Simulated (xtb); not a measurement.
# GFN1-xTB run of C3H6FGeN (SMILES F[C]1=CC[NH][GeH2]1), part 2 of 2

xtb 6.7.1. Earlier steps stand in the parts before.

## 3. The doublet cation

coord

```
$coord
      0.772236580828     -0.666600890462      5.024347128371  f
      0.404023445445     -0.375035046693      2.518022266541  c
      0.031936371506     -2.315727084900      0.978613570899  c
     -0.372162662984     -1.699808649101     -1.745804582974  c
      0.008125822336      0.999098202090     -2.119743588515  n
      0.285462028386      2.837008036378      0.740262414800  ge
      0.001965315170     -4.270327507384      1.559061847339  h
     -2.278877425470     -2.301894289668     -2.304105269234  h
      0.970053111554     -2.773021909798     -2.908912115420  h
     -0.559358932889      1.610651370541     -3.826563121538  h
     -1.918563345288      4.542599247420      1.405332627100  h
      2.655197485928      4.413058521577      0.679469925370  h
$end
```

Run with:

```console
$ xtb --gfn 1 --grad --json -c 1 -u 1 -- coord | tee coord.out
```

Standard output:

```text
* xtb version 6.7.1
   ID    Z sym.   atoms
    1    9 f      1
    2    6 c      2-4
    3    7 n      5
    4   32 ge     6
    5    1 h      7-12

           -------------------------------------------------
          |                Calculation Setup                |
           -------------------------------------------------

          program call               : xtb --gfn 1 --grad --json -c 1 -u 1 -- coord
          coordinate file            : coord
          omp threads                :                     1

           -------------------------------------------------
          |                 G F N 1 - x T B                 |
           -------------------------------------------------

      * Hamiltonian:
        H0-scaling (s, p, d)           1.850000    2.250000    2.000000
        zeta-weighting                 0.000000
      * Dispersion:
        s8                             2.400000
        a1                             0.630000
        a2                             5.000000
        s9                             0.000000
      * Repulsion:
        kExp                           1.500000
        rExp                           1.000000
      * Coulomb:
        alpha                          2.000000
        third order                    atomic
        anisotropic                    false
      * Halogen bond correction:
        rad-scale                      1.300000
        damping                        0.440000

          ...................................................
          :                      SETUP                      :
          :.................................................:
          :  # basis functions                  42          :
          :  # atomic orbitals                  41          :
          :  # shells                           25          :
          :  # electrons                        33          :
          :  # halogen bonds                     0          :
          :  max. iterations                   250          :
          :  Hamiltonian                  GFN1-xTB          :
          :  restarted?                      false          :
          :  GBSA solvation                  false          :
          :  PC potential                    false          :
          :  electronic temp.          300.0000000     K    :
          :  accuracy                    1.0000000          :
          :  -> integral cutoff          0.2500000E+02      :
          :  -> integral neglect         0.1000000E-07      :
          :  -> SCF convergence          0.1000000E-05 Eh   :
          :  -> wf. convergence          0.2000000E-04 e    :
          :  Broyden damping             0.4000000          :
          :  net charge                          1          :
          :  unpaired electrons                  1          :
          ...................................................

 iter      E             dE          RMSdq      gap      omega  full diag
   1    -19.1306273 -0.191306E+02  0.699E+00    4.19       0.0  T
   2    -19.1202279  0.103993E-01  0.457E+00    4.69       1.0  T
   3    -19.0886743  0.315536E-01  0.332E+00    2.68       1.0  T
   4    -19.1877618 -0.990874E-01  0.998E-01    4.11       1.0  T
   5    -19.1984483 -0.106866E-01  0.210E-01    4.37       1.0  T
   6    -19.1985542 -0.105807E-03  0.142E-01    4.44       1.0  T
   7    -19.1992949 -0.740735E-03  0.430E-02    4.42       1.0  T
   8    -19.1992410  0.539325E-04  0.847E-02    4.41       1.0  T
   9    -19.1993645 -0.123578E-03  0.218E-02    4.43       1.3  T
  10    -19.1993456  0.189523E-04  0.394E-02    4.41       1.0  T
  11    -19.1993756 -0.300523E-04  0.772E-04    4.42      37.4  T
  12    -19.1993756 -0.106058E-07  0.208E-04    4.42     138.8  T
  13    -19.1993756  0.627519E-09  0.299E-04    4.42      96.5  T
  14    -19.1993756 -0.121515E-08  0.149E-04    4.42     193.1  T
  15    -19.1993756 -0.425342E-09  0.134E-05    4.42    2162.1  T

   *** convergence criteria satisfied after 15 iterations ***

         #    Occupation            Energy/Eh            Energy/eV
      -------------------------------------------------------------
         1        2.0000           -1.0483947             -28.5283
       ...           ...                  ...                  ...
        11        2.0000           -0.7435641             -20.2334
        12        2.0000           -0.7208258             -19.6147
        13        2.0000           -0.6925692             -18.8458
        14        2.0000           -0.6741771             -18.3453
        15        2.0000           -0.6476237             -17.6227
        16        1.9999           -0.6449688             -17.5505
        17        1.0001           -0.6264731             -17.0472 (HOMO)
        18                         -0.4639399             -12.6244 (LUMO)
        19                         -0.4292544             -11.6806
        20                         -0.4119014             -11.2084
        21                         -0.4078636             -11.0985
        22                         -0.3788036             -10.3078
       ...                                ...                  ...
        41                          0.4006758              10.9029
      -------------------------------------------------------------
                  HL-Gap            0.1625332 Eh            4.4228 eV
             Fermi-level           -0.5904496 Eh          -16.0670 eV

 SCC (total)                   0 d,  0 h,  0 min,  0.016 sec
 SCC setup                      ...        0 min,  0.000 sec (  0.565%)
 Dispersion                     ...        0 min,  0.000 sec (  0.281%)
 classical contributions        ...        0 min,  0.000 sec (  0.123%)
 integral evaluation            ...        0 min,  0.003 sec ( 20.837%)
 iterations                     ...        0 min,  0.006 sec ( 35.717%)
 molecular gradient             ...        0 min,  0.007 sec ( 41.384%)
 printout                       ...        0 min,  0.000 sec (  1.031%)

         :::::::::::::::::::::::::::::::::::::::::::::::::::::
         ::                     SUMMARY                     ::
         :::::::::::::::::::::::::::::::::::::::::::::::::::::
         :: total energy             -19.021503220844 Eh    ::
         :: gradient norm              0.081770593886 Eh/a0 ::
         :: HOMO-LUMO gap              4.422752325407 eV    ::
         ::.................................................::
         :: SCC energy               -19.199375643082 Eh    ::
         :: -> electrostatic           0.142192805488 Eh    ::
         :: repulsion energy           0.182297465035 Eh    ::
         :: dispersion energy         -0.004425042797 Eh    ::
         :: halogen bond corr.         0.000000000000 Eh    ::
         :: add. restraining           0.000000000000 Eh    ::
         :: total charge               1.000000000000 e     ::
         :::::::::::::::::::::::::::::::::::::::::::::::::::::

           -------------------------------------------------
          |                Property Printout                |
           -------------------------------------------------

    * Orbital Energies and Occupations

         #    Occupation            Energy/Eh            Energy/eV
      -------------------------------------------------------------
         1        2.0000           -1.0483947             -28.5283
       ...           ...                  ...                  ...
         5        2.0000           -0.8382252             -22.8093
         6        2.0000           -0.8022635             -21.8307
         7        2.0000           -0.7870772             -21.4175
         8        2.0000           -0.7730386             -21.0354
         9        2.0000           -0.7562085             -20.5775
        10        2.0000           -0.7535334             -20.5047
        11        2.0000           -0.7435641             -20.2334
        12        2.0000           -0.7208258             -19.6147
        13        2.0000           -0.6925692             -18.8458
        14        2.0000           -0.6741771             -18.3453
        15        2.0000           -0.6476237             -17.6227
        16        1.9999           -0.6449688             -17.5505
        17        1.0001           -0.6264731             -17.0472 (HOMO)
        18                         -0.4639399             -12.6244 (LUMO)
        19                         -0.4292544             -11.6806
        20                         -0.4119014             -11.2084
        21                         -0.4078636             -11.0985
        22                         -0.3788036             -10.3078
        23                         -0.3690808             -10.0432
        24                         -0.3215628              -8.7502
        25                         -0.2754333              -7.4949
        26                         -0.2700725              -7.3490
        27                         -0.2662395              -7.2447
        28                         -0.2533344              -6.8936
       ...                                ...                  ...
        41                          0.4006758              10.9029
      -------------------------------------------------------------
                  HL-Gap            0.1625332 Eh            4.4228 eV
             Fermi-level           -0.5904496 Eh          -16.0670 eV

  Mulliken/CM5 charges         n(s)   n(p)   n(d)
     1f    -0.16006 -0.18144   1.810  5.350  0.000
     2c     0.20835  0.23623   1.126  2.666  0.000
     3c    -0.01704 -0.06521   1.086  2.931  0.000
     4c     0.10110  0.05802   1.026  2.872  0.000
     5n    -0.31737 -0.66414   1.538  3.780  0.000
     6ge    0.41532  0.33683   1.448  1.776  0.360
     7h     0.11322  0.17041   0.887  0.000  0.000
     8h     0.12789  0.19082   0.872  0.000  0.000
     9h     0.13426  0.19775   0.866  0.000  0.000
    10h     0.27206  0.46718   0.728  0.000  0.000
    11h     0.06298  0.12757   0.937  0.000  0.000
    12h     0.05929  0.12598   0.941  0.000  0.000

Wiberg/Mayer (AO) data.
largest (>0.10) Wiberg bond orders for each atom

 ---------------------------------------------------------------------------
     #   Z sym  total        # sym  WBO       # sym  WBO       # sym  WBO
 ---------------------------------------------------------------------------
     1   9 f    1.243 --     2 c    0.993     6 ge   0.102
     2   6 c    3.800 --     3 c    1.653     1 f    0.993     6 ge   0.912
     3   6 c    3.977 --     2 c    1.653     4 c    1.061     7 h    0.948
                             5 n    0.101
     4   6 c    3.958 --     3 c    1.061     5 n    1.041     8 h    0.885
                             9 h    0.882
     5   7 n    3.275 --     4 c    1.041     6 ge   0.914    10 h    0.896
                             3 c    0.101
     6  32 ge   3.771 --     5 n    0.914     2 c    0.912    12 h    0.826
                            11 h    0.817     1 f    0.102
     7   1 h    0.983 --     3 c    0.948
     8   1 h    0.985 --     4 c    0.885
     9   1 h    0.984 --     4 c    0.882
    10   1 h    0.927 --     5 n    0.896
    11   1 h    0.990 --     6 ge   0.817
    12   1 h    0.991 --     6 ge   0.826
 ---------------------------------------------------------------------------

Topologies differ in total number of bonds
Writing topology from bond orders to xtbtopo.mol

 dipole moment from electron density (au)
     X       Y       Z
  -0.4284   0.3732  -1.4720  total (Debye):    4.010

           -------------------------------------------------
          | TOTAL ENERGY              -19.021503220844 Eh   |
          | GRADIENT NORM               0.081770593886 Eh/α |
          | HOMO-LUMO GAP               4.422752325407 eV   |
           -------------------------------------------------

------------------------------------------------------------------------
------------------------------------------------------------------------
 total:
 * wall-time:     0 d,  0 h,  0 min,  0.025 sec
 *  cpu-time:     0 d,  0 h,  0 min,  0.025 sec
 * ratio c/w:     1.000 speedup
 SCF:
 * wall-time:     0 d,  0 h,  0 min,  0.016 sec
 *  cpu-time:     0 d,  0 h,  0 min,  0.016 sec
 * ratio c/w:     1.000 speedup
```

Standard error:

```text
normal termination of xtb
```

Run time: 0.046 s. Hardware: 1 thread of Intel Xeon Platinum 8259CL at 2.50GHz (Skylake/Cascade Lake), shared host.

## 4. What came out

The summary covers parts 1 to 2.

Level: GFN1-xTB.

| quantity | value |
| --- | --- |
| singlet C3H6FGeN: total energy | -19.53856 Eh |
| singlet C3H6FGeN: dipole moment | 3.29 D |
| singlet C3H6FGeN: HOMO energy | -10.90 eV |
| singlet C3H6FGeN: LUMO energy | -6.97 eV |
| singlet C3H6FGeN: HOMO–LUMO gap | 3.93 eV |
| singlet C3H6FGeN: dispersion energy | -11.62 kJ/mol |
| singlet C3H6FGeN: largest force on an atom | 0.871 eV/Å |
| doublet cation: total energy | -19.02150 Eh |
| doublet cation: HOMO energy (partly filled) | -17.05 eV |
| doublet cation: LUMO energy | -12.62 eV |
| doublet cation: dispersion energy | -11.62 kJ/mol |
| doublet cation: largest force on an atom | 2.310 eV/Å |
| vertical ionisation energy (to the doublet cation) | 14.070 eV |

**Reading.** Removing an electron at fixed nuclei costs 14.07 eV (324 kcal/mol). The largest force (singlet C3H6FGeN) is 0.87 eV/Å: the shape isn't a stationary point for this species at this level. xTB total energies overstate such differences by several eV unless an empirical shift is taken off; none is applied here. Mulliken charges (singlet C3H6FGeN) run from -0.47 on N5 to +0.26 on Ge6.
